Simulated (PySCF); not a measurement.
# C₂H₁₀N₂Si: core binding energies at several levels of theory

Aim: compute the core binding energies of C₂H₁₀N₂Si (`C[Si](C)(N)N`) at several levels, and see how far they spread and what each costs.

Programs: PySCF 2.14.0, with density-fitted response routines of our own. Each step states its level of theory. These are calculated values for one molecule in the gas phase, unless marked as measured. Atoms count from 0, in the outputs and in this text.

## (1) Starting geometry

15 atoms, charge 0, multiplicity 1; geometry from: GFN2-xTB. The atoms were then displaced at random by about 0.01 Å, so the start is not that level's minimum.

Bonds of the start (Å): C0–Si1 1.94, Si1–C2 1.91, Si1–N3 1.71, Si1–N4 1.72, C0–H5 1.10, C0–H6 1.09, C0–H7 1.05, C2–H8 1.11, C2–H9 1.08, C2–H10 1.07, N3–H11 0.99, N3–H12 1.00, N4–H13 1.02, N4–H14 1.01.

## (2) Geometry optimisation at PBE0-D3(BJ)/def2-SVP

What the job is given:

```
{"job": {"xc": "PBE0", "basis": "def2-SVP", "d3": "d3bj", "grid": 1, "shake": 0.01, "kind": "geom"}, "charge": 0, "multiplicity": 1}
C      1.720790    -0.348610     0.492870
Si    -0.148670    -0.140390     0.033770
C     -0.434450     1.544190    -0.829100
N     -0.783200    -1.314330    -1.041070
N     -1.015090    -0.429040     1.495980
H      2.015410     0.432300     1.202700
H      2.343990    -0.226470    -0.387320
H      1.910920    -1.290800     0.923270
H     -0.093500     2.372480    -0.166980
H      0.135830     1.617620    -1.741730
H     -1.472180     1.699450    -1.043320
H     -0.537780    -1.290070    -1.999420
H     -0.872440    -2.260890    -0.727260
H     -2.032940    -0.472110     1.455000
H     -0.752030     0.089280     2.325360
```

Started as:

```sh
$ OMP_NUM_THREADS=1 python probes_run.py task.json out
```

This one command runs all jobs of the session in turn.

The program printed:

```text
step   0  E = -480.73203901  max force = 0.034792
step   1  E = -480.73757045  max force = 0.010035
step   2  E = -480.73802767  max force = 0.003015
step   3  E = -480.73811169  max force = 0.001113
step   4  E = -480.73813988  max force = 0.001209
step   5  E = -480.73816500  max force = 0.000968
step   6  E = -480.73817759  max force = 0.000441
optimisation converged
```

Run time: 39 s. Hardware: 1 thread of Arm Neoverse V1, shared host; peak memory 0.54 GiB.

The steps of the relaxation:

```tsv
step	energy from step 0 (eV)	largest force component (eV/Å)
0	0.0000	1.7891
1	-0.1505	0.5160
2	-0.1630	0.1550
3	-0.1652	0.0572
4	-0.1660	0.0622
5	-0.1667	0.0498
6	-0.1670	0.0227
```

Distances of close pairs at the start and the end, largest changes first:

```tsv
bond	before (Å)	after (Å)	change (Å)
C0–Si1	1.936	1.882	-0.054
C0–H7	1.053	1.102	+0.048
Si1–C2	1.914	1.881	-0.033
C2–H10	1.071	1.101	+0.030
C2–H9	1.079	1.103	+0.024
N3–H11	0.990	1.013	+0.024
Si1–N3	1.713	1.734	+0.021
C0–H6	1.085	1.102	+0.016
```

The next job starts from the end point, and lists it.

```tsv
at the end point	value
point group (found at 0.08 Å tolerance)	C2
rotational constants (GHz, main isotopes)	3.479, 3.358, 3.068
dipole moment (D)	0.03
```

## (3) Core-electron binding energies: SCAN, X2C

What the job is given:

```
{"job": {"kind": "xps"}, "charge": 0, "multiplicity": 1}
C      1.622209    -0.288653     0.629125
Si    -0.156375    -0.138231     0.032805
C     -0.340684     1.476190    -0.914213
N     -0.702908    -1.373293    -1.055283
N     -1.131553    -0.315220     1.455142
H      1.885325     0.511285     1.341203
H      2.326489    -0.220610    -0.215148
H      1.785881    -1.254932     1.132128
H     -0.022109     2.333527    -0.300473
H      0.278910     1.477968    -1.826753
H     -1.386373     1.641993    -1.217157
H     -0.491125    -1.312389    -2.044098
H     -0.712219    -2.337989    -0.743474
H     -2.141160    -0.258847     1.382416
H     -0.809482     0.061276     2.338728
```

With the program's defaults for keys left out, this is: delta-SCF UKS SCAN, pcX-2 on the ionised atom, pcseg-1 elsewhere, spin-free X2C.

The program printed:

```text
ground state, core basis on atom 0 (C), 155 functions
  cycle   1  E = -481.66249548  |g| = 8.13e-01
  cycle   2  E = -481.50763694  |g| = 1.12e+00
  cycle   3  E = -481.81644311  |g| = 9.76e-02
  cycle   4  E = -481.81851716  |g| = 3.84e-02
  cycle   5  E = -481.81888979  |g| = 6.21e-03
  cycle   6  E = -481.81889623  |g| = 3.27e-03
  cycle   7  E = -481.81889957  |g| = 8.04e-04
  cycle   8  E = -481.81889837  |g| = 3.17e-04
  E(ground) = -481.86227870 Eh
hole in C 1s of atom 0
  cycle   1  E = -470.60702856  |g| = 1.50e+00
  cycle   2  E = -470.03177766  |g| = 1.74e+00
  cycle   3  E = -471.12264999  |g| = 3.45e-01
  cycle   4  E = -471.15349672  |g| = 2.02e-01
  cycle   5  E = -471.17195816  |g| = 4.50e-02
  cycle   6  E = -471.17269359  |g| = 1.48e-02
  cycle   7  E = -471.17278819  |g| = 6.56e-03
  cycle   8  E = -471.17281187  |g| = 1.98e-03
  cycle   9  E = -471.17281289  |g| = 1.00e-03
  cycle  10  E = -471.17281346  |g| = 4.43e-04
  E(ion) = -471.21569341 Eh   <S^2> = 0.7669   hole on atom = 1.000   binding energy = 289.708 eV
ground state, core basis on atom 1 (Si), 166 functions
  cycle   1  E = -481.92403416  |g| = 2.90e-01
  cycle   2  E = -481.92406998  |g| = 5.28e-02
  cycle   3  E = -481.92406826  |g| = 4.29e-02
  cycle   4  E = -481.92442980  |g| = 6.70e-03
  cycle   5  E = -481.92444050  |g| = 1.08e-03
  cycle   6  E = -481.92444166  |g| = 1.14e-04
  E(ground) = -481.92664224 Eh
hole in Si 1s of atom 1
  cycle   1  E = -413.01278801  |g| = 4.35e+00
  cycle   2  E = -413.07555104  |g| = 2.18e+00
  cycle   3  E = -413.66961775  |g| = 8.42e-01
  cycle   4  E = -414.03187341  |g| = 2.70e-01
  cycle   5  E = -414.05990112  |g| = 1.12e-01
  cycle   6  E = -414.06563757  |g| = 2.92e-02
  cycle   7  E = -414.06601081  |g| = 6.47e-03
  cycle   8  E = -414.06602735  |g| = 3.30e-03
  cycle   9  E = -414.06603497  |g| = 1.96e-04
  E(ion) = -414.07678266 Eh   <S^2> = 0.7520   hole on atom = 1.000   binding energy = 1846.289 eV
hole in Si 2p of atom 1
  cycle   1  E = -477.67690793  |g| = 1.25e+00
  cycle   2  E = -477.48556361  |g| = 1.19e+00
  cycle   3  E = -477.95039975  |g| = 3.07e-01
  cycle   4  E = -477.99657838  |g| = 9.60e-02
  cycle   5  E = -477.99935444  |g| = 5.18e-02
  cycle   6  E = -478.00068800  |g| = 6.15e-03
  cycle   7  E = -478.00069840  |g| = 4.02e-03
  cycle   8  E = -478.00070919  |g| = 3.35e-04
  E(ion) = -478.01461254 Eh   <S^2> = 0.7520   hole on atom = 1.003   binding energy = 106.452 eV
  2p3/2 = 106.262 eV   2p1/2 = 106.887 eV
ground state, core basis on atom 3 (N), 155 functions
  cycle   1  E = -481.83328533  |g| = 7.76e-02
  cycle   2  E = -481.83321830  |g| = 3.43e-02
  cycle   3  E = -481.83326141  |g| = 3.26e-02
  cycle   4  E = -481.83348151  |g| = 5.65e-03
  cycle   5  E = -481.83348892  |g| = 4.00e-04
  E(ground) = -481.87516511 Eh
hole in N 1s of atom 3
  cycle   1  E = -466.28354060  |g| = 1.86e+00
  cycle   2  E = -465.69302480  |g| = 2.02e+00
  cycle   3  E = -466.92390645  |g| = 3.97e-01
  cycle   4  E = -466.95762091  |g| = 2.27e-01
  cycle   5  E = -466.98109694  |g| = 5.25e-02
  cycle   6  E = -466.98213285  |g| = 1.94e-02
  cycle   7  E = -466.98233463  |g| = 3.80e-03
  cycle   8  E = -466.98234403  |g| = 1.13e-03
  cycle   9  E = -466.98234493  |g| = 4.52e-04
  E(ion) = -467.02326678 Eh   <S^2> = 0.7641   hole on atom = 1.000   binding energy = 404.141 eV
```

Run time: 28 s. Hardware: 1 thread of Arm Neoverse V1, shared host; peak memory 0.55 GiB.

Binding energies by hole, beside the orbital energy of the ground state; the difference holds orbital relaxation and, for a density functional, its self-interaction error:

```tsv
hole	stands for	environment	ΔSCF (eV; 2p as the shell's mean)	−ε (eV)	⟨S²⟩
C1s on C0	C0, C2	methyl carbon bonded to Si	289.71	272.7	0.767
Si1s on Si1	Si1	silicon bonded to 2 C, 2 N	1846.29	1793.0	0.752
Si2p on Si1	Si1	silicon bonded to 2 C, 2 N	106.47	95.7	0.752
N1s on N3	N3, N4	nitrogen bonded to Si, 2 H	404.14	385.0	0.764
```

Each hole run stands for the others of its class of like atoms.

With the spin-orbit splitting: Si1 2p3/2 106.26, 2p1/2 106.89 eV. The table gives each 2p level as the mean over the whole 2p shell (two parts 2p3/2, one part 2p1/2), which differs a little from the single hole in the log.

## (4) X-ray photoelectron lines: B3LYP, X2C

Same as in step 3 but for these lines:

```diff
@@ -1,2 +1,2 @@
-{"job": {"kind": "xps"}, "charge": 0, "multiplicity": 1}
+{"job": {"kind": "xps", "xc": "B3LYP"}, "charge": 0, "multiplicity": 1}
 C      1.622209    -0.288653     0.629125
```

Method: delta-SCF UKS B3LYP, pcX-2 on the ionised atom, pcseg-1 elsewhere, spin-free X2C.

The program printed:

```text
ground state, core basis on atom 0 (C), 155 functions
  cycle   1  E = -481.83079905  |g| = 7.10e-01
  cycle   2  E = -481.74217668  |g| = 9.38e-01
  cycle   3  E = -481.94754173  |g| = 7.60e-02
  cycle   4  E = -481.94868547  |g| = 3.12e-02
  cycle   5  E = -481.94891944  |g| = 2.98e-03
  cycle   6  E = -481.94892150  |g| = 8.86e-04
  cycle   7  E = -481.94892183  |g| = 2.28e-04
  E(ground) = -481.94887676 Eh
hole in C 1s of atom 0
  cycle   1  E = -470.74033272  |g| = 1.51e+00
  cycle   2  E = -470.29711295  |g| = 1.67e+00
  cycle   3  E = -471.26770454  |g| = 2.73e-01
  cycle   4  E = -471.29001074  |g| = 1.40e-01
  cycle   5  E = -471.29852114  |g| = 2.55e-02
  cycle   6  E = -471.29878735  |g| = 7.63e-03
  cycle   7  E = -471.29881716  |g| = 2.18e-03
  cycle   8  E = -471.29882069  |g| = 9.55e-04
  cycle   9  E = -471.29882053  |g| = 5.87e-04
  cycle  10  E = -471.29882085  |g| = 1.52e-04
  E(ion) = -471.29891524 Eh   <S^2> = 0.7597   hole on atom = 1.000   binding energy = 289.800 eV
ground state, core basis on atom 1 (Si), 166 functions
  cycle   1  E = -482.02647510  |g| = 1.68e-01
  cycle   2  E = -482.02662267  |g| = 4.52e-02
  cycle   3  E = -482.02675319  |g| = 2.40e-02
  cycle   4  E = -482.02685267  |g| = 4.36e-03
  cycle   5  E = -482.02685680  |g| = 1.17e-03
  cycle   6  E = -482.02685861  |g| = 3.32e-05
  E(ground) = -482.02718181 Eh
hole in Si 1s of atom 1
  cycle   1  E = -413.15347704  |g| = 4.39e+00
  cycle   2  E = -413.40012879  |g| = 2.07e+00
  cycle   3  E = -413.97087509  |g| = 7.04e-01
  cycle   4  E = -414.19623327  |g| = 2.44e-01
  cycle   5  E = -414.22054136  |g| = 9.07e-02
  cycle   6  E = -414.22430014  |g| = 1.06e-02
  cycle   7  E = -414.22434095  |g| = 4.40e-03
  cycle   8  E = -414.22435062  |g| = 3.02e-04
  E(ion) = -414.22466636 Eh   <S^2> = 0.7515   hole on atom = 1.000   binding energy = 1845.000 eV
hole in Si 2p of atom 1
  cycle   1  E = -477.78557541  |g| = 1.24e+00
  cycle   2  E = -477.71296775  |g| = 1.08e+00
  cycle   3  E = -478.08277032  |g| = 2.36e-01
  cycle   4  E = -478.10887610  |g| = 7.97e-02
  cycle   5  E = -478.11094427  |g| = 3.70e-02
  cycle   6  E = -478.11159239  |g| = 3.44e-03
  cycle   7  E = -478.11159869  |g| = 9.62e-04
  cycle   8  E = -478.11159885  |g| = 1.44e-04
  E(ion) = -478.11189941 Eh   <S^2> = 0.7517   hole on atom = 1.002   binding energy = 106.540 eV
  2p3/2 = 106.315 eV   2p1/2 = 106.935 eV
ground state, core basis on atom 3 (N), 155 functions
  cycle   1  E = -481.96213369  |g| = 5.53e-02
  cycle   2  E = -481.96212157  |g| = 2.30e-02
  cycle   3  E = -481.96215503  |g| = 2.09e-02
  cycle   4  E = -481.96224536  |g| = 3.39e-03
  cycle   5  E = -481.96224802  |g| = 1.71e-04
  E(ground) = -481.96237437 Eh
hole in N 1s of atom 3
  cycle   1  E = -466.42286313  |g| = 1.87e+00
  cycle   2  E = -466.01555230  |g| = 1.94e+00
  cycle   3  E = -467.08505767  |g| = 2.86e-01
  cycle   4  E = -467.10757976  |g| = 1.07e-01
  cycle   5  E = -467.11245552  |g| = 2.87e-02
  cycle   6  E = -467.11277110  |g| = 8.49e-03
  cycle   7  E = -467.11280757  |g| = 2.07e-03
  cycle   8  E = -467.11280992  |g| = 5.32e-04
  cycle   9  E = -467.11280975  |g| = 2.00e-04
  E(ion) = -467.11289133 Eh   <S^2> = 0.7583   hole on atom = 1.000   binding energy = 404.075 eV
```

Run time: 31 s. Hardware: 1 thread of Arm Neoverse V1, shared host; peak memory 0.66 GiB.

The holes in one table. −ε is the ground-state orbital energy:

```tsv
hole	stands for	environment	ΔSCF (eV; 2p as the shell's mean)	−ε (eV)	⟨S²⟩
C1s on C0	C0, C2	methyl carbon bonded to Si	289.80	276.1	0.760
Si1s on Si1	Si1	silicon bonded to 2 C, 2 N	1845.00	1802.5	0.752
Si2p on Si1	Si1	silicon bonded to 2 C, 2 N	106.52	98.3	0.752
N1s on N3	N3, N4	nitrogen bonded to Si, 2 H	404.08	388.7	0.758
```

Each hole run stands for the others of its class of like atoms.

With the spin-orbit splitting: Si1 2p3/2 106.32, 2p1/2 106.93 eV. The table gives each 2p level as the mean over the whole 2p shell (two parts 2p3/2, one part 2p1/2), which differs a little from the single hole in the log.

## (5) X-ray photoelectron lines: PBE0, X2C

Same as in step 4 but for these lines:

```diff
@@ -1,2 +1,2 @@
-{"job": {"kind": "xps", "xc": "B3LYP"}, "charge": 0, "multiplicity": 1}
+{"job": {"kind": "xps", "xc": "PBE0"}, "charge": 0, "multiplicity": 1}
 C      1.622209    -0.288653     0.629125
```

Method: delta-SCF UKS PBE0, pcX-2 on the ionised atom, pcseg-1 elsewhere, spin-free X2C.

The program printed:

```text
ground state, core basis on atom 0 (C), 155 functions
  cycle   1  E = -481.47765140  |g| = 6.17e-01
  cycle   2  E = -481.43973487  |g| = 7.41e-01
  cycle   3  E = -481.56665795  |g| = 5.74e-02
  cycle   4  E = -481.56727950  |g| = 2.60e-02
  cycle   5  E = -481.56744239  |g| = 2.14e-03
  cycle   6  E = -481.56744326  |g| = 5.48e-04
  cycle   7  E = -481.56744269  |g| = 1.86e-04
  E(ground) = -481.56744480 Eh
hole in C 1s of atom 0
  cycle   1  E = -470.37910218  |g| = 1.51e+00
  cycle   2  E = -470.06899591  |g| = 1.55e+00
  cycle   3  E = -470.91000913  |g| = 2.55e-01
  cycle   4  E = -470.93151649  |g| = 1.15e-01
  cycle   5  E = -470.93719246  |g| = 2.15e-02
  cycle   6  E = -470.93738823  |g| = 6.09e-03
  cycle   7  E = -470.93740877  |g| = 2.15e-03
  cycle   8  E = -470.93741285  |g| = 8.83e-04
  cycle   9  E = -470.93741322  |g| = 5.49e-04
  cycle  10  E = -470.93741325  |g| = 1.32e-04
  E(ion) = -470.93750739 Eh   <S^2> = 0.7627   hole on atom = 1.000   binding energy = 289.255 eV
ground state, core basis on atom 1 (Si), 166 functions
  cycle   1  E = -481.64462032  |g| = 2.11e-01
  cycle   2  E = -481.64474587  |g| = 3.68e-02
  cycle   3  E = -481.64481168  |g| = 2.52e-02
  cycle   4  E = -481.64493102  |g| = 3.93e-03
  cycle   5  E = -481.64493497  |g| = 8.32e-04
  cycle   6  E = -481.64493558  |g| = 6.27e-05
  E(ground) = -481.64524740 Eh
hole in Si 1s of atom 1
  cycle   1  E = -412.80385443  |g| = 4.39e+00
  cycle   2  E = -413.16784222  |g| = 1.93e+00
  cycle   3  E = -413.67188068  |g| = 6.31e-01
  cycle   4  E = -413.85396669  |g| = 2.06e-01
  cycle   5  E = -413.87187786  |g| = 7.00e-02
  cycle   6  E = -413.87410823  |g| = 8.13e-03
  cycle   7  E = -413.87413406  |g| = 2.97e-03
  cycle   8  E = -413.87413839  |g| = 2.81e-04
  E(ion) = -413.87444826 Eh   <S^2> = 0.7516   hole on atom = 1.000   binding energy = 1844.137 eV
hole in Si 2p of atom 1
  cycle   1  E = -477.41810027  |g| = 1.24e+00
  cycle   2  E = -477.39925460  |g| = 1.00e+00
  cycle   3  E = -477.71855686  |g| = 2.18e-01
  cycle   4  E = -477.74104538  |g| = 6.59e-02
  cycle   5  E = -477.74245205  |g| = 3.15e-02
  cycle   6  E = -477.74291967  |g| = 2.62e-03
  cycle   7  E = -477.74292340  |g| = 9.55e-04
  cycle   8  E = -477.74292438  |g| = 1.73e-04
  E(ion) = -477.74321567 Eh   <S^2> = 0.7521   hole on atom = 1.002   binding energy = 106.180 eV
  2p3/2 = 105.956 eV   2p1/2 = 106.573 eV
ground state, core basis on atom 3 (N), 155 functions
  cycle   1  E = -481.58088995  |g| = 7.35e-02
  cycle   2  E = -481.58089431  |g| = 1.88e-02
  cycle   3  E = -481.58087791  |g| = 2.13e-02
  cycle   4  E = -481.58097307  |g| = 2.17e-03
  cycle   5  E = -481.58097436  |g| = 1.18e-04
  E(ground) = -481.58113526 Eh
hole in N 1s of atom 3
  cycle   1  E = -466.05755034  |g| = 1.87e+00
  cycle   2  E = -465.78290073  |g| = 1.82e+00
  cycle   3  E = -466.72615904  |g| = 2.63e-01
  cycle   4  E = -466.74652997  |g| = 8.17e-02
  cycle   5  E = -466.74937993  |g| = 2.30e-02
  cycle   6  E = -466.74959022  |g| = 6.45e-03
  cycle   7  E = -466.74961033  |g| = 2.09e-03
  cycle   8  E = -466.74961417  |g| = 5.63e-04
  cycle   9  E = -466.74961392  |g| = 1.80e-04
  E(ion) = -466.74975306 Eh   <S^2> = 0.7602   hole on atom = 1.000   binding energy = 403.582 eV
```

Wall time 30 s (1 thread of Arm Neoverse V1, shared host); peak memory 0.66 GiB.

The holes in one table. −ε is the ground-state orbital energy:

```tsv
hole	stands for	environment	ΔSCF (eV; 2p as the shell's mean)	−ε (eV)	⟨S²⟩
C1s on C0	C0, C2	methyl carbon bonded to Si	289.26	277.5	0.763
Si1s on Si1	Si1	silicon bonded to 2 C, 2 N	1844.14	1806.2	0.752
Si2p on Si1	Si1	silicon bonded to 2 C, 2 N	106.16	99.0	0.752
N1s on N3	N3, N4	nitrogen bonded to Si, 2 H	403.58	390.5	0.760
```

Each hole run stands for the others of its class of like atoms.

With the spin-orbit splitting: Si1 2p3/2 105.96, 2p1/2 106.57 eV. The table gives each 2p level as the mean over the whole 2p shell (two parts 2p3/2, one part 2p1/2), which differs a little from the single hole in the log.

## (6) X-ray photoelectron lines: PBE, X2C

Same as in step 5 but for these lines:

```diff
@@ -1,2 +1,2 @@
-{"job": {"kind": "xps", "xc": "PBE0"}, "charge": 0, "multiplicity": 1}
+{"job": {"kind": "xps", "xc": "PBE"}, "charge": 0, "multiplicity": 1}
 C      1.622209    -0.288653     0.629125
```

Method: delta-SCF UKS PBE, pcX-2 on the ionised atom, pcseg-1 elsewhere, spin-free X2C.

The program printed:

```text
ground state, core basis on atom 0 (C), 155 functions
  cycle   1  E = -481.34531845  |g| = 8.39e-01
  cycle   2  E = -481.04438400  |g| = 1.38e+00
  cycle   3  E = -481.51137154  |g| = 1.26e-01
  cycle   4  E = -481.51472913  |g| = 4.97e-02
  cycle   5  E = -481.51532149  |g| = 6.59e-03
  cycle   6  E = -481.51533434  |g| = 2.01e-03
  cycle   7  E = -481.51533492  |g| = 4.62e-04
  E(ground) = -481.51530314 Eh
hole in C 1s of atom 0
  cycle   1  E = -470.33868292  |g| = 1.52e+00
  cycle   2  E = -469.38207340  |g| = 2.00e+00
  cycle   3  E = -470.82340775  |g| = 4.09e-01
  cycle   4  E = -470.85034244  |g| = 3.26e-01
  cycle   5  E = -470.89759512  |g| = 5.96e-02
  cycle   6  E = -470.89895035  |g| = 2.38e-02
  cycle   7  E = -470.89922398  |g| = 4.21e-03
  cycle   8  E = -470.89922985  |g| = 2.54e-03
  cycle   9  E = -470.89923327  |g| = 5.47e-04
  cycle  10  E = -470.89923328  |g| = 2.10e-04
  E(ion) = -470.89934562 Eh   <S^2> = 0.7604   hole on atom = 1.000   binding energy = 288.875 eV
ground state, core basis on atom 1 (Si), 166 functions
  cycle   1  E = -481.59248862  |g| = 2.71e-01
  cycle   2  E = -481.59246360  |g| = 5.83e-02
  cycle   3  E = -481.59243133  |g| = 4.94e-02
  cycle   4  E = -481.59290367  |g| = 1.05e-02
  cycle   5  E = -481.59292782  |g| = 3.00e-03
  cycle   6  E = -481.59292884  |g| = 1.03e-04
  E(ground) = -481.59332325 Eh
hole in Si 1s of atom 1
  cycle   1  E = -412.78583684  |g| = 4.42e+00
  cycle   2  E = -412.55719750  |g| = 2.44e+00
  cycle   3  E = -413.28356873  |g| = 1.02e+00
  cycle   4  E = -413.79312136  |g| = 3.93e-01
  cycle   5  E = -413.84695871  |g| = 2.00e-01
  cycle   6  E = -413.86590219  |g| = 2.66e-02
  cycle   7  E = -413.86612984  |g| = 1.29e-02
  cycle   8  E = -413.86621600  |g| = 1.24e-03
  cycle   9  E = -413.86621718  |g| = 2.11e-04
  E(ion) = -413.86661148 Eh   <S^2> = 0.7512   hole on atom = 1.000   binding energy = 1842.938 eV
hole in Si 2p of atom 1
  cycle   1  E = -477.37704029  |g| = 1.25e+00
  cycle   2  E = -477.02628652  |g| = 1.37e+00
  cycle   3  E = -477.63878210  |g| = 3.57e-01
  cycle   4  E = -477.69764118  |g| = 1.42e-01
  cycle   5  E = -477.70421315  |g| = 6.76e-02
  cycle   6  E = -477.70647272  |g| = 9.15e-03
  cycle   7  E = -477.70651589  |g| = 1.79e-03
  cycle   8  E = -477.70651771  |g| = 1.75e-04
  E(ion) = -477.70691859 Eh   <S^2> = 0.7515   hole on atom = 1.002   binding energy = 105.754 eV
  2p3/2 = 105.567 eV   2p1/2 = 106.191 eV
ground state, core basis on atom 3 (N), 155 functions
  cycle   1  E = -481.52830848  |g| = 9.26e-02
  cycle   2  E = -481.52818491  |g| = 3.37e-02
  cycle   3  E = -481.52802096  |g| = 4.43e-02
  cycle   4  E = -481.52845019  |g| = 7.47e-03
  cycle   5  E = -481.52846563  |g| = 4.49e-04
  E(ground) = -481.52864703 Eh
hole in N 1s of atom 3
  cycle   1  E = -466.01593749  |g| = 1.88e+00
  cycle   2  E = -464.32761200  |g| = 2.53e+00
  cycle   3  E = -466.47387010  |g| = 7.19e-01
  cycle   4  E = -466.60269751  |g| = 4.89e-01
  cycle   5  E = -466.70325246  |g| = 1.20e-01
  cycle   6  E = -466.70877757  |g| = 4.16e-02
  cycle   7  E = -466.70967546  |g| = 6.57e-03
  cycle   8  E = -466.70969621  |g| = 1.91e-03
  cycle   9  E = -466.70969842  |g| = 5.84e-04
  cycle  10  E = -466.70969810  |g| = 2.62e-04
  E(ion) = -466.70983966 Eh   <S^2> = 0.7583   hole on atom = 1.000   binding energy = 403.240 eV
```

It took 18 s on 1 thread of Arm Neoverse V1, shared host; peak memory 0.54 GiB.

The holes in one table. −ε is the ground-state orbital energy:

```tsv
hole	stands for	environment	ΔSCF (eV; 2p as the shell's mean)	−ε (eV)	⟨S²⟩
C1s on C0	C0, C2	methyl carbon bonded to Si	288.87	268.2	0.760
Si1s on Si1	Si1	silicon bonded to 2 C, 2 N	1842.94	1783.0	0.751
Si2p on Si1	Si1	silicon bonded to 2 C, 2 N	105.77	93.5	0.752
N1s on N3	N3, N4	nitrogen bonded to Si, 2 H	403.24	379.7	0.758
```

Each hole run stands for the others of its class of like atoms.

With the spin-orbit splitting: Si1 2p3/2 105.57, 2p1/2 106.19 eV. The table gives each 2p level as the mean over the whole 2p shell (two parts 2p3/2, one part 2p1/2), which differs a little from the single hole in the log.

(Continued in part 2 of 2.)
